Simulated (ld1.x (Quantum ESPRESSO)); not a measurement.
# Fr, TM: a sweep of the scale of all radii, part 2 of 2

Aim: generate and test one potential in full, then change the scale of all radii and see what happens to hardness, ghosts and transferability.

ld1.x (Quantum ESPRESSO) 7.5; first potential LDA (PW92), scalar-relativistic. The steps go on from the part before.

## 5. Plane-wave convergence, by spherical Bessel functions

This step uses the generator's waves and projectors in a separate script. Basis: spherical Bessel functions vanishing at 20 bohr, q² up to the cutoff; potential fixed at the reference.

All-electron valence levels (Ry): 6s -2.5025, 7s -0.4407, 6p -1.2941, 7p -0.2398, 6d -0.3043. The lowest levels of each channel (Ry) by cutoff; the last column sums, over occupied levels, occupation times the distance from the level at 400 Ry. A positive value at high cutoff is not a bound level.

```
cutoff (Ry)     s #1     s #2     p #1     p #2     d #1     f #1  Σ f·Δε (mRy)
          8  -2.4630  -0.4705  -1.2510  -0.2375  -0.3042  -0.0513         337.6
         12  -2.4954  -0.4713  -1.2730  -0.2391  -0.3043  -0.0513         141.3
         15  -2.4967  -0.4714  -1.2875  -0.2403  -0.3043  -0.0513          51.6
         21  -2.4994  -0.4714  -1.2923  -0.2407  -0.3043  -0.0513          17.1
         30  -2.5023  -0.4714  -1.2930  -0.2407  -0.3043  -0.0513           7.2
         40  -2.5024  -0.4714  -1.2940  -0.2408  -0.3043  -0.0513           1.2
         45  -2.5025  -0.4714  -1.2941  -0.2408  -0.3043  -0.0513           0.5
         55  -2.5025  -0.4714  -1.2941  -0.2408  -0.3043  -0.0513           0.3
        400  -2.5025  -0.4714  -1.2941  -0.2408  -0.3043  -0.0513           0.0
```

The sum stays within 10 mRy from 30 Ry and within 1 mRy from 45 Ry. The sum leaves out empty levels, which can need more. Ghost test: no level below the all-electron spectrum of its channel (s, p, d, f tested).

## 6. Now with scale of all radii = 0.81

The input, Fr.in:

```
 &input
   title='Fr', zed=87., rel=1, dft='PW', iswitch=3,
   config='[Rn] 6d0 7s0 7p0',
   nld=3, rlderiv=3.60, eminld=-5.0, emaxld=5.0, deld=0.02
 /
 &inputp
   pseudotype=2, tm=.true., lloc=2,
   nlcc=.true., rcore=1.40,
   file_pseudopw='Fr.UPF', file_wfcaegen='ae.wfc', file_wfcncgen='nc.wfc', file_beta='beta', file_chi='chi'
 /
3
6S  1  0   2.00   0.00  2.02  2.02  0.0
6P  2  1   6.00   0.00  1.70  1.70  0.0
6D  3  2   0.00   0.00  3.30  3.30  0.0
 &test
   configts(1)='6s2 6p6 6d0 7s0 7p0'
 /
```

Launch:

```sh
$ ld1.x < Fr.in > Fr.out
```

The output, Fr.out (without the banner and most projector matrices):

```text
     Program LD1 v.7.5
     [... all-electron run as in step 2 ...]


     --------------------- Generating NC pseudopotential ---------------------

      Generating local pot.: lloc=2, matching radius rcloc =   3.3000

      Computing core charge for nlcc:

       r > 1.41 : true rho core
       r < 1.41 : rho core = a sin(br)/r    a=  10.18  b=   1.91

      Integrated core pseudo-charge :   9.71

      Wfc   6S  rcut= 2.032  Using Troullier-Martins method

      Wfc   6P  rcut= 1.706  Using Troullier-Martins method

     ------------------- End of pseudopotential generation -------------------

     [... all-electron run as in step 2 ...]


     Computing logarithmic derivative in   3.58896
     Computing logarithmic derivative in   3.58896
     Computing the partial wave expansion
     R is outside the sphere for l=    0 j= 0.00
     R is outside the sphere for l=    1 j= 0.00
       no projector for channel:   2

     ---------------------- Testing the pseudopotential ----------------------

     Fr
     scalar relativistic calculation

     atomic number is 87.00   valence charge is  9.00
     dft =PW   lsd =0 sic =0 latt =0  beta=0.20 tr2=1.0E-14
     mesh =1287 r(mesh) = 100.39294 xmin = -7.00 dx = 0.01250

     n l     nl             e AE (Ry)        e PS (Ry)    De AE-PS (Ry)
     1 0     6S   1( 2.00)       -2.50255       -2.50256        0.00001
     2 1     6P   1( 6.00)       -1.29411       -1.29411       -0.00000
     3 2     6D   1( 0.00)       -0.30426       -0.30426       -0.00000
     2 0     7S   1( 0.00)       -0.44069       -0.45772        0.01703  !
     3 1     7P   1( 0.00)       -0.23984       -0.24055        0.00071

     eps = 1.6E-16  iter =  4

     Etot =  -48491.875808 Ry,  -24245.937904 Ha, -659765.581208 eV
     Etotps =   -52.056847 Ry,     -26.028424 Ha,    -708.269485 eV

     Ekin =       8.871904 Ry,       4.435952 Ha,     120.708407 eV
     Encl =     -62.439793 Ry,     -31.219896 Ha,    -849.536658 eV
     Ehrt =      27.151437 Ry,      13.575718 Ha,     369.414118 eV
     Ecxc =     -20.795783 Ry,     -10.397892 Ha,    -282.941042 eV
     (Ecc =     -13.282674 Ry,      -6.641337 Ha,    -180.719986 eV)
     Epseu=      -4.844612 Ry,      -2.422306 Ha,     -65.914310 eV

     ---------------------- End of pseudopotential test ----------------------
```

Wall time 2.5 s (1 thread of Neoverse-V1, shared host). This counts the later configuration tests of the new file too.

The test run was repeated on this file; only its results are given.

Energies count from the reference configuration 6s2 6p6 6d0 7s0 7p0; the error is all-electron less pseudo. Spin-polarised rows fill open shells by Hund's rule and count from the unpolarised reference. A star marks tests that logged a warning.

```csv
valence configuration,charge,ΔE all-electron (eV),error AE − PS (meV)
6s2 6p6 6d0 7s1 7p0,0,-4.190,+116
6s2 6p6 6d0 7s0.5 7p0,+0.5,-2.564,+79
6s2 6p6 6d0 7s0 7p1,0,-2.462,+3.6
6s1 6p6 6d0 7s1 7p0 *,+1,29.399,+384
6s2 6p6 6d0.5 7s0.5 7p0,0,-3.189,+62
6s2 6p6 6d1 7s0 7p0,0,-2.199,+0.2
6s2 6p5 6d0 7s1 7p0,+1,12.256,+317
6s2 6p6 6d0 7s1 7p0 (spin-polarised),0,-4.300,+114
6s2 6p6 6d0 7s0.5 7p0 (spin-polarised),+0.5,-2.601,+78
```

Against the first potential, the loose cutoff goes from 30 Ry to 55 Ry, the largest test error goes from +607 to +384 meV and there is no bound ghost.

## 7. Changed: scale of all radii = 1.36

The input, Fr.in:

```
 &input
   title='Fr', zed=87., rel=1, dft='PW', iswitch=3,
   config='[Rn] 6d0 7s0 7p0',
   nld=3, rlderiv=6.05, eminld=-5.0, emaxld=5.0, deld=0.02
 /
 &inputp
   pseudotype=2, tm=.true., lloc=2,
   nlcc=.true., rcore=1.40,
   file_pseudopw='Fr.UPF', file_wfcaegen='ae.wfc', file_wfcncgen='nc.wfc', file_beta='beta', file_chi='chi'
 /
3
6S  1  0   2.00   0.00  3.40  3.40  0.0
6P  2  1   6.00   0.00  2.86  2.86  0.0
6D  3  2   0.00   0.00  5.58  5.58  0.0
 &test
   configts(1)='6s2 6p6 6d0 7s0 7p0'
 /
```

Launch:

```sh
$ ld1.x < Fr.in > Fr.out
```

The output, Fr.out (without the banner and most projector matrices):

```text
     Program LD1 v.7.5
     [... all-electron run as in step 2 ...]


     --------------------- Generating NC pseudopotential ---------------------

      Generating local pot.: lloc=2, matching radius rcloc =   5.5800

      Computing core charge for nlcc:

       r > 1.41 : true rho core
       r < 1.41 : rho core = a sin(br)/r    a=  10.18  b=   1.91

      Integrated core pseudo-charge :   9.71

      Wfc   6S  rcut= 3.435  Using Troullier-Martins method

      Wfc   6P  rcut= 2.884  Using Troullier-Martins method

     ------------------- End of pseudopotential generation -------------------

     [... all-electron run as in step 2 ...]


     Computing logarithmic derivative in   6.06698

       Warning: n=1, l=0 expected 0 nodes, found 1
       Setting wfc to zero for this iteration
       (This warning will only be printed once per wavefunction)

     Computing logarithmic derivative in   6.06698
     Computing the partial wave expansion
     R is outside the sphere for l=    0 j= 0.00
     R is outside the sphere for l=    1 j= 0.00
       no projector for channel:   2

     ---------------------- Testing the pseudopotential ----------------------

     Fr
     scalar relativistic calculation

     atomic number is 87.00   valence charge is  9.00
     dft =PW   lsd =0 sic =0 latt =0  beta=0.20 tr2=1.0E-14
     mesh =1287 r(mesh) = 100.39294 xmin = -7.00 dx = 0.01250

     n l     nl             e AE (Ry)        e PS (Ry)    De AE-PS (Ry)
     1 0     6S   1( 2.00)       -2.50255       -2.50255       -0.00000
     2 1     6P   1( 6.00)       -1.29411       -1.29411        0.00000
     3 2     6D   1( 0.00)       -0.30426       -0.30426        0.00000
     2 0     7S   1( 0.00)       -0.44069       -0.48680        0.04611  !
     3 1     7P   1( 0.00)       -0.23984       -0.24156        0.00172

     eps = 2.7E-15  iter =  4

     Etot =  -48491.875808 Ry,  -24245.937904 Ha, -659765.581208 eV
     Etotps =   -52.594843 Ry,     -26.297422 Ha,    -715.589294 eV

     Ekin =       8.285964 Ry,       4.142982 Ha,     112.736280 eV
     Encl =     -62.406370 Ry,     -31.203185 Ha,    -849.081919 eV
     Ehrt =      27.616763 Ry,      13.808381 Ha,     375.745197 eV
     Ecxc =     -21.161566 Ry,     -10.580783 Ha,    -287.917773 eV
     (Ecc =     -13.282674 Ry,      -6.641337 Ha,    -180.719986 eV)
     Epseu=      -4.929633 Ry,      -2.464817 Ha,     -67.071080 eV

     ---------------------- End of pseudopotential test ----------------------
```

Wall time 2.6 s (1 thread of Neoverse-V1, shared host). (Generation and the later configuration tests together.)

The test run was repeated on this file; only its results are given.

The tests as a table, with energies relative to 6s2 6p6 6d0 7s0 7p0. Spin-polarised rows fill open shells by Hund's rule and count from the unpolarised reference. A star marks tests that logged a warning.

```tsv
valence configuration	charge	ΔE all-electron (eV)	error AE − PS (meV)
6s2 6p6 6d0 7s1 7p0 *	0	-4.190	+345
6s2 6p6 6d0 7s0.5 7p0	+0.5	-2.564	+227
6s2 6p6 6d0 7s0 7p1	0	-2.462	+1.9
6s1 6p6 6d0 7s1 7p0 *	+1	29.399	+653
6s2 6p6 6d0.5 7s0.5 7p0	0	-3.189	+183
6s2 6p6 6d1 7s0 7p0	0	-2.199	-0.1
6s2 6p5 6d0 7s1 7p0	+1	12.256	+753
6s2 6p6 6d0 7s1 7p0 (spin-polarised)	0	-4.300	+344
6s2 6p6 6d0 7s0.5 7p0 (spin-polarised)	+0.5	-2.601	+226
```

Compared with the first run, the loose cutoff goes from 30 Ry to 15 Ry, the largest test error goes from +607 to +753 meV and there is no bound ghost.

## 8. Comparison

This closing draws on all 2 parts.

Cutoffs, loose and tight: the cutoffs (Ry, on a coarse ladder) from which the occupation-weighted sum of valence levels, in a spherical-Bessel basis at the reference potential, stays within 10 and 1 mRy of its value at 400 Ry; empty and scattering waves don't count. The number of plane waves in a given cell goes as the cutoff to the power 3/2; it is given for the loose cutoff, relative to the first potential. Test errors are all-electron less pseudo. The phase difference is the largest within 1 Ry of zero, over the channels with partial waves. 3 further runs were made in the same way; their inputs and logs are not shown.

| scale of all radii | outcome | cutoff, loose | cutoff, tight | plane waves, relative | bound ghosts | largest test error (meV) | phase difference near zero (rad) |
| --- | --- | --- | --- | --- | --- | --- | --- |
| 0.81 | generated | 55 Ry | 100 Ry | 2.48 | none | +384 | 0.323 |
| 0.93 | generated | 30 Ry | 50 Ry | 1.00 | none | +589 | 0.289 |
| 1 (first) | generated | 30 Ry | 45 Ry | 1.00 | none | +607 | 0.432 |
| 1.06 | generated | 25 Ry | 40 Ry | 0.76 | none | +585 | 1.352 |
| 1.24 | generated | 15 Ry | 30 Ry | 0.35 | none | +633 | 1.227 |
| 1.36 | generated | 15 Ry | 25 Ry | 0.35 | none | +753 | 0.700 |

**Reading.** As the scale of all radii grows from 0.81 to 1.36, the loose cutoff falls from 55 Ry to 15 Ry. 

The first potential by itself. The worst unpolarised test, 6s1 6p6 6d0 7s1 7p0, is off by 607 meV on 29.4 eV; by total energies transferability rates as poor. By its cutoff, 30 Ry for the looser tolerance, it is soft on the atom at that tolerance. The Bessel-basis test finds no level below the valence levels.
